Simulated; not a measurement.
# MoSe: magnetic order and moments, part 3 of 4

The task, for MoSe: relax the cell, then find which magnetic order is lowest, then follow the energy without spin against volume.

DFT PBEsol, scalar-relativistic, plane waves, PAW. Earlier steps stand in the parts before.

### 4 Relaxing cell and atoms

input.yaml reads:

```yaml
crystal:
  lattice:
    - [0.0, 2.7982149126, 2.7982149126]
    - [2.7982149126, 0.0, 2.7982149126]
    - [2.7982149126, 2.7982149126, 0.0]
  atoms:
    - { symbol: Mo, position: [0.0, 0.0, 0.0], spin: 0.66 }
    - { symbol: Se, position: [0.25, 0.25, 0.25] }
basis:
  ecutwfc: 420
kpoints:
  mp_grid: { grid: [14, 14, 14] }
hamiltonian:
  xc: pbesol
scf:
  occupations: { method: gaussian, width: 0.1 }
output:
  forces: true
  stress: true
  eigenvalues: true
  populations: true
  write_density: true
  write_potential: true
  elf: true
  volumetric_format: npy
magnetization:
  spin_polarized: true
relax:
  adjacent_minimum: "off"
  f_tol: 0.01
  max_steps: 80
  cell: { stress_tol: 0.05 }
```

Launch:

```bash
> dft run input.yaml --threads 1 --pin off --max-ram 2560MiB --backend cpu --events-out ev --progress --plain --runs-dir out
```

What it wrote:

```text
Warning: RAYON_NUM_THREADS=1 ignored (pool sized by the plan → 1); use --threads N
Engine: dft, x86_64-unknown-linux-gnu
Pseudopotentials: kind: paw
Pseudopotential: Mo, paw, valence charge 14, recommended cutoff 420 eV (normal), Mo.paw
Pseudopotential: Se, paw, valence charge 16, recommended cutoff 420 eV (normal), Se.paw
Functional definition: PBEsol
  exchange = pbesol_x
  correlation = pbesol_c
Crystal: 2 atoms, lattice volume = 43.820 Å³
Basis set: ecut = 420 eV, 869 PW (Γ), exchange–correlation on 54×54×54 points (8 copies of the dense FFT grid, shifted against one another)
Bands: 20, of which v1, the nominal top of the filled ones, is band 15 counted from 1 (14 counted from 0)
Symmetry: 24 space group operations
Space group: F-43m (ITA 216), of the structure as read, at distance tolerance 3.5e-5 Å
Magnetic group: BNS 216.74 (UNI 1576), of the structure as read, at distance tolerance 3.5e-5 Å
k-points: 104 of 2744 (time reversal used)
Non-local potential: Mo, projectors of the file, l = 0: 3, l = 1: 2, l = 2: 2, l = 3: 1
Non-local potential: Se, projectors of the file, l = 0: 2, l = 1: 2, l = 2: 3, l = 3: 1
PAW form: soft (Blöchl's): semilocal exchange-correlation on the pseudo side does not see the compensation charge
PAW frozen core: Mo, regenerated for the run's functional, and the local potential with it (the file was generated under x = pbe(κ = 0.804, μ = 0.2195149727645171), c = pbe(β = 0.06672455060314922))
PAW frozen core: Se, regenerated for the run's functional, and the local potential with it (the file was generated under x = pbe(κ = 0.804, μ = 0.2195149727645171), c = pbe(β = 0.06672455060314922))
PAW one-centre angular grid: Mo, 590 points (default); XC on 64 Gauss nodes
PAW one-centre angular grid: Se, 590 points (default); XC on 64 Gauss nodes
Initial density: superposition of atomic densities (chi_scale 0.1, normalization cell)
Starting moments: Σ|m| = 0.66 μB on 1 of 2 sites
Initial wavefunctions: pseudopotential atomic-orbital guess
Functional: x = pbesol(κ = 0.804, μ = 0.12345679012345678), c = pbesol(β = 0.046)
SCF iter   1: F=—  HF=-10321.278182 eV  |F-HF|=—  |Δ(HF+E_count)|=         —  Δρ=2.87e-2 (↑2.87e-2 ↓2.47e-2)  dr2=1.52e0  dr2_m=8.75e-3  M=0.568 μB ∫|m|=0.590 μB  β_m=0.30  ethr=3.10e-3  ⟨swp⟩=5.6  Hψ=18664  notcnv=0
Mixer restart at iter 1: flushing history
preconditioner: auto → Kerker (q_TF=auto, 2.561 Å⁻¹)  [metal: Δε(μ)=0.006 eV  Ē_g=8.971 eV  σ=0.100 eV  W_gap=0.03  n_scr=14 (ndim 8)  ℏωp=19.4 eV  f_vac=0.000  D(μ)=3.20/eV (n_scr^D=26)]
spin=Collinear: Kerker preconditioning applied to the charge; magnetization (m = ρ↑ − ρ↓) channel mixes plain (no charge-response kernel on spin).
SCF iter   2: F=—  HF=-10320.887277 eV  |F-HF|=—  |Δ(HF+E_count)|=   3.91e-1  Δρ=1.98e-2 (↑1.98e-2 ↓1.71e-2)  dr2=6.62e-1  dr2_m=4.77e-3  M=0.561 μB ∫|m|=0.585 μB  β_m=0.58  ethr=3.10e-3  ⟨swp⟩=2.0  Hψ=6647  notcnv=0  defer=59
SCF iter   3: F=—  HF=-10320.624621 eV  |F-HF|=—  |Δ(HF+E_count)|=   2.63e-1  Δρ=4.46e-3 (↑4.46e-3 ↓4.10e-3)  dr2=2.11e-2  dr2_m=2.05e-4  M=0.533 μB ∫|m|=0.565 μB  β_m=0.73  ethr=2.21e-3  ⟨swp⟩=2.0  Hψ=6074  notcnv=0  defer=96
SCF iter   4: F=—  HF=-10320.654793 eV  |F-HF|=—  |Δ(HF+E_count)|=         —  Δρ=4.22e-3 (↑2.65e-3 ↓4.22e-3)  dr2=6.09e-3  dr2_m=3.76e-3  M=0.411 μB ∫|m|=0.443 μB  β_m=0.73  ethr=7.05e-5  ⟨swp⟩=2.7  Hψ=8860  notcnv=0  defer=86
Mixer restart at iter 4: flushing history
SCF iter   5: F=—  HF=-10320.657284 eV  |F-HF|=—  |Δ(HF+E_count)|=   2.49e-3  Δρ=3.61e-3 (↑2.81e-3 ↓3.61e-3)  dr2=1.89e-3  dr2_m=3.89e-3  M=0.326 μB ∫|m|=0.354 μB  β_m=0.86  ethr=2.03e-5  ⟨swp⟩=2.1  Hψ=6942  notcnv=0  defer=86
SCF iter   6: F=—  HF=-10320.658458 eV  |F-HF|=—  |Δ(HF+E_count)|=   1.17e-3  Δρ=3.00e-3 (↑2.57e-3 ↓3.00e-3)  dr2=5.62e-4  dr2_m=3.05e-3  M=0.232 μB ∫|m|=0.254 μB  β_m=0.34  ethr=6.28e-6  ⟨swp⟩=2.0  Hψ=7074  notcnv=0  defer=87
SCF iter   7: F=—  HF=-10320.659072 eV  |F-HF|=—  |Δ(HF+E_count)|=   6.14e-4  Δρ=2.16e-3 (↑2.06e-3 ↓2.16e-3)  dr2=1.31e-4  dr2_m=1.77e-3  M=0.158 μB ∫|m|=0.174 μB  β_m=0.88  ethr=1.87e-6  ⟨swp⟩=2.0  Hψ=7283  notcnv=0  defer=94
SCF iter   8: F=—  HF=-10320.659752 eV  |F-HF|=—  |Δ(HF+E_count)|=   6.81e-4  Δρ=3.92e-4 (↑3.65e-4 ↓3.92e-4)  dr2=8.69e-6  dr2_m=5.39e-5  M=0.023 μB ∫|m|=0.026 μB  β_m=0.98  ethr=4.35e-7  ⟨swp⟩=3.1  Hψ=8538  notcnv=0  defer=97
SCF iter   9: F=—  HF=-10320.659777 eV  |F-HF|=—  |Δ(HF+E_count)|=   2.43e-5  Δρ=7.66e-5 (↑7.66e-5 ↓6.41e-5)  dr2=5.49e-6  dr2_m=1.18e-6  M=-0.004 μB ∫|m|=0.004 μB  β_m=0.99  ethr=2.90e-8  ⟨swp⟩=2.9  Hψ=8128  notcnv=0  defer=97
SCF iter  10: F=—  HF=-10320.659778 eV  |F-HF|=—  |Δ(HF+E_count)|=   1.39e-6  Δρ=1.83e-5 (↑1.83e-5 ↓1.16e-5)  dr2=4.70e-7  dr2_m=2.87e-8  M=0.001 μB ∫|m|=0.001 μB  β_m=1.00  ethr=1.83e-8  ⟨swp⟩=2.0  Hψ=6366  notcnv=0  defer=97
SCF iter  11: F=—  HF=-10320.659778 eV  |F-HF|=—  |Δ(HF+E_count)|=   9.69e-8  Δρ=1.78e-5 (↑1.56e-5 ↓1.78e-5)  dr2=2.18e-8  dr2_m=1.07e-7  M=0.001 μB ∫|m|=0.001 μB  β_m=1.00  ethr=1.57e-9  ⟨swp⟩=2.0  Hψ=5632  notcnv=0  defer=97
SCF iter  12: F=—  HF=-10320.659778 eV  |F-HF|=—  |Δ(HF+E_count)|=   3.49e-8  Δρ=1.72e-6 (↑1.13e-6 ↓1.72e-6)  dr2=1.71e-9  dr2_m=5.27e-10  M=-0.000 μB ∫|m|=0.000 μB  β_m=1.00  ethr=7.28e-11  ⟨swp⟩=2.3  Hψ=7432  notcnv=0  defer=97
SCF iter  13: F=—  HF=-10320.659778 eV  |F-HF|=—  |Δ(HF+E_count)|=  8.20e-10  Δρ=2.37e-7 (↑1.89e-7 ↓2.37e-7)  dr2=3.46e-11  dr2_m=8.75e-12  M=-0.000 μB ∫|m|=0.000 μB  β_m=1.00  ethr=5.72e-12  ⟨swp⟩=2.5  Hψ=6846  notcnv=0  defer=97
SCF iter  14: F=-10320.659778 eV  HF=-10320.659778 eV  |F-HF|=3.64e-12  |Δ(HF+E_count)|=  2.18e-11  Δρ=7.74e-8 (↑3.85e-8 ↓7.74e-8)  dr2=8.17e-12  dr2_m=2.64e-13  M=0.000 μB ∫|m|=0.000 μB  ethr=1.00e-12  ⟨swp⟩=6.3  Hψ=18607  notcnv=0
the search or the solves at the SCF's close seem to have found levels that the self-consistency loop had missed (the run counts 1). By its estimate they hold under 1e-12 electrons; where the run keeps them, the occupations were computed again with them
WARN: the starting moments were not kept: the SCF closed with an absolute magnetisation of 5.1e-6 μB, where they sum to 0.66 μB in size (1 site). That is at most 0.1 of that sum. Measured as dr2_m measures the in/out step, that magnetisation stands 7.0e-12 eV from none, at or under the dr2_threshold of 1.0e-7 eV: it is no larger than a step whose dr2_m would equal this threshold. The system may hold no moment; this SCF shows only that its start led to no more than that. To try another start: raise the starting moments (crystal.atoms[].spin, magnetization.per_species, magnetization.initial_magnetization, or on a non-collinear deck that types none of these the spinor_matrix: blocks that start its atoms; where the total moment is fixed, keep their sum and leave initial_magnetization as it is; typed ones take the place of any that the run laid by itself, positive ones on a crystal's lanthanoids without a Hubbard term where scf.initial_density.shell_occupations: [] is typed) or, if the notice of its spin-set hold's release reads "site moments contracting" or "site moments show no strong build", lengthen the hold (scf.mixing.spin_hold: { on: { confirm: 4 } }). Each may lead to a state that holds a moment. A second SCF, from the converged charge density, with the starting moments and any scf.initial_density.shell_occupations laid on it anew, would have followed, and was not run: the deck does not ask for one (magnetization.retry_lost_moments is false, the default). To let it run, set magnetization.retry_lost_moments: true and run the deck again, where that key's refused combinations let it; where memory then withholds it, that run's warning says so.
SCF 1 converged in 14 iterations: F = -10320.659778 eV  dr2 = 8.17e-12
relax step   1: F+E_penalty+E_count = -10320.65977813 eV  Δ(F+E_penalty+E_count) = +0.000e0 eV  max|allowed force component| = 1.318e-16 eV/Å  Δτ_max = 0.0000 Å  P = -1.190 GPa  Ω = 43.820 Å³  (14 SCF iters, accepted)
[... 18 lines left out ...]
relax step   2: F+E_penalty+E_count = -10320.66137089 eV  Δ(F+E_penalty+E_count) = -1.593e-3 eV  max|allowed force component| = 1.272e-16 eV/Å  Δτ_max = 0.0000 Å  P = +0.319 GPa  Ω = 43.268 Å³  energy of the carried Pulay correction = +6.086e-5 eV  (10 SCF iters, dr2 threshold 2.00e-7 eV, accepted)
[... 15 lines left out ...]
relax step   3: F+E_penalty+E_count = -10320.66147048 eV  Δ(F+E_penalty+E_count) = -9.958e-5 eV  max|allowed force component| = 1.133e-16 eV/Å  Δτ_max = 0.0000 Å  P = -0.006 GPa  Ω = 43.383 Å³  energy of the carried Pulay correction = +4.807e-5 eV  (8 SCF iters, dr2 threshold 2.00e-7 eV, accepted)
[... 12 lines left out ...]
relax step   4: F+E_penalty+E_count = -10320.66142315 eV  Δ(F+E_penalty+E_count) = +4.733e-5 eV  max|allowed force component| = 1.145e-16 eV/Å  Δτ_max = 0.0000 Å  P = -0.005 GPa  Ω = 43.383 Å³  stress off target by 5.32e-3 GPa  SCF on the basis re-selected at this cell (its energy is not comparable with the rows above)  (7 SCF iters)
basis re-selected at this cell: Δ(F+E_penalty+E_count) = +4.733e-5 eV, ΔP = +0.001 GPa vs the last step (what re-selecting the basis moved, of the pressure what is left beyond the Pulay correction that the steps carried, after the strain that the cell walked since its last selection, with what the two solves' SCF thresholds leave and, on support functions, any second-order correction that the steps lacked; it is no measure of the basis error at this ecutwfc). This SCF's stress stands 5.32e-3 GPa from its target on what of the cell is left free (relax.cell.stress_tol is 5.00e-2 GPa) and its largest allowed force component is 1.14e-16 eV/Å (relax.f_tol is 1.00e-2 eV/Å): within both
SCF converged after 7 iterations
Magnetization: 0.0000 μB (15.0000 up, 15.0000 down)
Absolute magnetization: 0.0000 μB (∫|ρ↑−ρ↓|, with the PAW one-centre terms)
Spin contamination: 0.0000 ħ² per cell (⟨S²⟩ above its minimum at these occupations)
Per-site moments (μB) at R_I (Å): [(7.446852296652867e-7, 0.9962892638699125), (-2.6007091966834278e-8, 0.9962892638699125)]
Free energy (F): -10320.661423 eV
Harris-Foulkes:  -10320.661423 eV  (|F-HF|=1.82e-12)
Internal energy: -10320.648985 eV  (E = F + TS)
E sigma→0 (E₀):  -10320.655204 eV
Entropy (-TS):   -0.012438 eV (-6.219 meV/atom)
Fermi energy:    12.320348 eV
--- Per-component energies (eV) ---
  E_band       = -509.135267
  E_kinetic    = 562.797193
  E_local      = -3635.018649  (includes V_loc(G=0)·N_el)
  E_nonlocal   = -443.252013
  E_hartree    = 1631.275386
  E_xc         = -284.837855
  E_vxc        = -325.492014  (∫ρ·V_xc dr)
  E_paw        = -5014.074367  (= ΣΔE_a)
  E_vpaw       = 69.280023  (= ΣTr[D̂ρ^β])
  E_aug_tail   = -0.000562  (compensation charges beyond the density's cutoff)
  E_ewald      = -3138.755867
  E_core_change = 1.217750  (= ΣΔE_core)
  E_smearing   = -0.012438  (= −TS)
  E_closure    = -0.000000  (closes the sum)
  Σ components = -10320.661423   (vs F -10320.661423, Δ=0.00e0)
--- Forces (eV/Å), atoms counted from 1 ---
  atom   1  Mo    -0.00000000    -0.00000000    -0.00000000
  atom   2  Se     0.00000000     0.00000000     0.00000000
  max |Σ_I F_I| component: 1.23e-16 eV/Å
--- Stress (GPa, compression-positive) ---
       -0.005323       0.000000       0.000000
        0.000000      -0.005323       0.000000
        0.000000       0.000000      -0.005323
  P = ⅓ Tr σ = -0.0053 GPa (-0.053 kbar)
--- Band table (eV; the first three rows and the last of 208) ---
  k-point 0 ↑: bands = ["-48.3296", "-36.4275", "-36.4275", "-36.4275", "-36.4136", "-36.4136", "-22.5095", "-22.5095", "-22.5095", "-2.5988", "7.2901", "7.2901", "7.2901", "11.7615", "11.7615", "13.6248", "16.8233", "16.8233", "16.8233", "20.1757"]
  k-point 1 ↑: bands = ["-48.3294", "-36.4275", "-36.4275", "-36.4273", "-36.4136", "-36.4136", "-22.5134", "-22.5100", "-22.5100", "-2.5648", "7.2192", "7.3144", "7.3144", "11.7378", "11.7378", "13.8067", "16.6068", "16.7953", "16.7953", "19.9179"]
  k-point 2 ↑: bands = ["-48.3290", "-36.4274", "-36.4274", "-36.4268", "-36.4136", "-36.4136", "-22.5242", "-22.5117", "-22.5117", "-2.4689", "7.0461", "7.3811", "7.3811", "11.6887", "11.6887", "14.2468", "16.0716", "16.6648", "16.6648", "19.3702"]
  k-point 103 ↓: bands = ["-48.3257", "-36.4265", "-36.4262", "-36.4230", "-36.4137", "-36.4134", "-22.5780", "-22.5474", "-22.5374", "-1.6557", "6.7988", "7.4725", "8.4815", "10.5716", "11.6060", "12.5900", "13.3960", "14.5489", "19.4627", "20.6917"]
--- Relaxed structure (3 steps of the walk, 3 accepted, 1 SCFs on fresh bases) ---
  F+E_penalty+E_count = -10320.66142315 eV   max|allowed force component| = 1.145e-16 eV/Å   (the final SCF, on the basis selected at the relaxed cell)
  cell:  # Å, volume = 43.3833 Å³
    - [5.09537203289559e-34, 2.788886665144379, 2.788886665144379]
    - [2.788886665144379, 2.6495934571057068e-33, 2.788886665144379]
    - [2.788886665144379, 2.788886665144379, 1.5795653301976327e-33]
  atoms:
    - { symbol: Mo, position: [-3.94321879639551e-34, 3.1689140145578457e-34, 3.025524240143464e-34] }
    - { symbol: Se, position: [0.24999999999999997, 0.24999999999999997, 0.24999999999999997] }
--- Löwdin populations: 2 sites ---
  site symbol       q [e]    m [muB]
     0     Mo     14.0122     0.0000
     1     Se     15.8408    -0.0000
  spilling = 0.004899 (of n_electrons = 30.000000)
```

Wall time 4.9 min (1 thread of Intel Xeon at 2.50GHz (Skylake/Cascade Lake), shared host); peak memory 0.53 GiB.

Relaxation path:

| step | energy from step 1 (eV/cell) | largest force component (eV/Å) | pressure (GPa) | volume (Å³) |
| --- | --- | --- | --- | --- |
| 1 | 0.0000 | 0.0000 | -1.19 | 43.82 |
| 2 | -0.0016 | 0.0000 | 0.32 | 43.27 |
| 3 | -0.0017 | 0.0000 | -0.01 | 43.38 |
| 4 | -0.0016 | 0.0000 | -0.01 | 43.38 |

Step 1 is the start. Step 4 repeats the geometry before it on a plane-wave basis chosen anew for that cell, so its energy need not be comparable with the rows above.

Lengths and angles in the start's conventional setting:

|  | before | after | change |
| --- | --- | --- | --- |
| a (Å) | 5.596 | 5.578 | -0.3 % |
| b (Å) | 5.596 | 5.578 | -0.3 % |
| c (Å) | 5.596 | 5.578 | -0.3 % |
| volume (Å³/atom) | 21.91 | 21.69 | -1.0 % |
| shortest distance (Å) | 2.423 | 2.415 | -0.3 % |
| space group (0.01 Å) | F-43m | F-43m | same |

Forces and stress were held to the start's 24 operations: a distortion of lower symmetry was not tested.

Site by site:

```csv
atom,Löwdin electrons
Mo1,14.01
Se2,15.84
```

Axes a, b and c in the maps are those of this run's conventional cell (a, b, c = 5.578, 5.578, 5.578 Å).

Density in a lattice plane of the grid's cell (edges 5.58 and 5.58 Å, at 0.000 of the third edge), which holds Mo.

Ten even steps from ' ' (0.02 e/Å³) to '@' (6.51 e/Å³):
```
@@@@**--..                              ..--**@@
**++--..                                  ..--++
::::..                                      ..::
                                                
                                                
                                                
                    ..::::::..                  
                  ..--++**++--..                
                ..--**@@@@@@**--..              
                ..==%%@@@@@@%%==..              
                ..--**@@@@@@**--..              
                  ..--++**++--..                
                    ..::::::..                  
                                                
                                                
                                                
::::..                                      ..::
**++--..                                  ..--++
@@@@**--..                              ..--**@@
@@@@%%==..                              ..==%%@@
```
Columns run along the first of these edges and rows up along the second, over one cell in 24 and 20 even steps from the bottom left corner. Atoms in the plane (fractional): Mo at (0.00, 0.00), Mo at (0.50, 0.50).

ELF in the same plane.

Ten even steps from ' ' (0.01) to '@' (0.75):
```
##%%@@%%++--::::..              ..::::--++%%@@%%
@@@@%%++--::----::..          ..::----::--++%%@@
##**==::::--====--::..........::--====--::::==**
==--::::--++++++==--::::..::::--==++++++--::::--
::::::--++******++--::::::::::--++******++--::::
..::::--==++++++--::::--==--::::--++++++==--::::
......::--====--::::==**##**==::::--====--::....
      ..::----::--++%%@@@@@@%%++--::----::..    
        ..::::--++%%@@%%##%%@@%%++--::::..      
        ..::::--**@@@@**--**@@@@**--::::..      
        ..::::--++%%@@%%##%%@@%%++--::::..      
      ..::----::--++%%@@@@@@%%++--::----::..    
......::--====--::::==**##**==::::--====--::....
..::::--==++++++--::::--==--::::--++++++==--::::
::::::--++******++--::::::::::--++******++--::::
==--::::--++++++==--::::..::::--==++++++--::::--
##**==::::--====--::..........::--====--::::==**
@@@@%%++--::----::..          ..::----::--++%%@@
##%%@@%%++--::::..              ..::::--++%%@@%%
--**@@@@**--::::..              ..::::--**@@@@**
```
Columns run along the first of these edges and rows up along the second, over one cell in 24 and 20 even steps from the bottom left corner. Atoms in the plane (fractional): Mo at (0.00, 0.00), Mo at (0.50, 0.50).

Both are smooth fields of the valence electrons: close to the nuclei they are not physical.

Maxima of ELF outside the ion cores: 0.79 on the Se–Mo line, 0.8 Å from Se.

### 5 Magnetic start: no spin polarisation

input.yaml reads:

```yaml
crystal:
  lattice:
    - [0.0, 2.7888866651, 2.7888866651]
    - [2.7888866651, 0.0, 2.7888866651]
    - [2.7888866651, 2.7888866651, 0.0]
  atoms:
    - { symbol: Mo, position: [0.0, 0.0, 0.0] }
    - { symbol: Se, position: [0.25, 0.25, 0.25] }
basis:
  ecutwfc: 420
kpoints:
  mp_grid: { grid: [14, 14, 14] }
hamiltonian:
  xc: pbesol
scf:
  occupations: { method: gaussian, width: 0.1 }
  lower_state_search: "off"
output:
  forces: true
  stress: true
  eigenvalues: true
```

Launch:

```bash
> dft run input.yaml --threads 1 --pin off --max-ram 2560MiB --backend cpu --events-out ev --progress --plain --runs-dir out
```

What it wrote, cut to the lines that bear on the results:

```text
Warning: RAYON_NUM_THREADS=1 ignored (pool sized by the plan → 1); use --threads N
[...]
[... 4 set-up lines as earlier in the session ...]
[...]
Crystal: 2 atoms, lattice volume = 43.383 Å³
[...]
--- Stress (GPa, compression-positive) ---
       -0.005403       0.000000       0.000000
        0.000000      -0.005403      -0.000000
       -0.000000      -0.000000      -0.005403
  P = ⅓ Tr σ = -0.0054 GPa (-0.054 kbar)
--- Band table (eV; the first three rows and the last of 104) ---
  k-point 0: bands = ["-48.3296", "-36.4275", "-36.4275", "-36.4275", "-36.4136", "-36.4136", "-22.5096", "-22.5096", "-22.5096", "-2.5988", "7.2901", "7.2901", "7.2901", "11.7615", "11.7615", "13.6248", "16.8233", "16.8233", "16.8233"]
[...]
```

Run time: 16 s. Hardware: 1 thread of Intel Xeon at 2.50GHz (Skylake/Cascade Lake), shared host; peak memory 0.41 GiB.

Result: -5160.3276 eV/atom at zero smearing, pressure -0.01 GPa and no gap on the mesh.

### 6 Start: large parallel starting moments

Changes to input.yaml since step 5:

```diff
@@ -6,3 +6,3 @@
   atoms:
-    - { symbol: Mo, position: [0.0, 0.0, 0.0] }
+    - { symbol: Mo, position: [0.0, 0.0, 0.0], spin: 3.5 }
     - { symbol: Se, position: [0.25, 0.25, 0.25] }
@@ -21 +21,4 @@
   eigenvalues: true
+  populations: true
+magnetization:
+  spin_polarized: true
```

Launch:

```bash
> dft run input.yaml --threads 1 --pin off --max-ram 2560MiB --backend cpu --events-out ev --progress --plain --runs-dir out
```

What it wrote, cut to the lines that bear on the results:

```text
Warning: RAYON_NUM_THREADS=1 ignored (pool sized by the plan → 1); use --threads N
[...]
[... 4 set-up lines as earlier in the session ...]
[...]
Crystal: 2 atoms, lattice volume = 43.383 Å³
Basis set: ecut = 420 eV, 869 PW (Γ), exchange–correlation on 54×54×54 points (8 copies of the dense FFT grid, shifted against one another)
[...]
WARN: the starting moments were not kept: the SCF closed with an absolute magnetisation of 2.6e-5 μB, where they sum to 3.5 μB in size (1 site). That is at most 0.1 of that sum. Measured as dr2_m measures the in/out step, that magnetisation stands 1.8e-10 eV from none, at or under the [...]
Fermi energy:    12.320343 eV
[...]
--- Forces (eV/Å), atoms counted from 1 ---
  atom   1  Mo     0.00000000    -0.00000000    -0.00000000
  atom   2  Se    -0.00000000     0.00000000    -0.00000000
[...]
--- Stress (GPa, compression-positive) ---
       -0.005347       0.000000       0.000000
        0.000000      -0.005347      -0.000000
       -0.000000      -0.000000      -0.005347
  P = ⅓ Tr σ = -0.0053 GPa (-0.053 kbar)
--- Band table (eV; the first three rows and the last of 208) ---
[... band rows left out ...]
[...]
--- Löwdin populations: 2 sites ---
  site symbol       q [e]    m [muB]
     0     Mo     14.0122     0.0000
     1     Se     15.8408    -0.0000
  spilling = 0.004899 (of n_electrons = 30.000000)
```

Run time: 3.7 min. Hardware: 1 thread of Intel Xeon at 2.50GHz (Skylake/Cascade Lake), shared host; peak memory 0.74 GiB.

Read-out: -5160.3276 eV/atom at zero smearing, pressure -0.01 GPa and no gap on the mesh. The moments have vanished. The log warns that the starting moments were lost.

(Continued in part 4 of 4.)
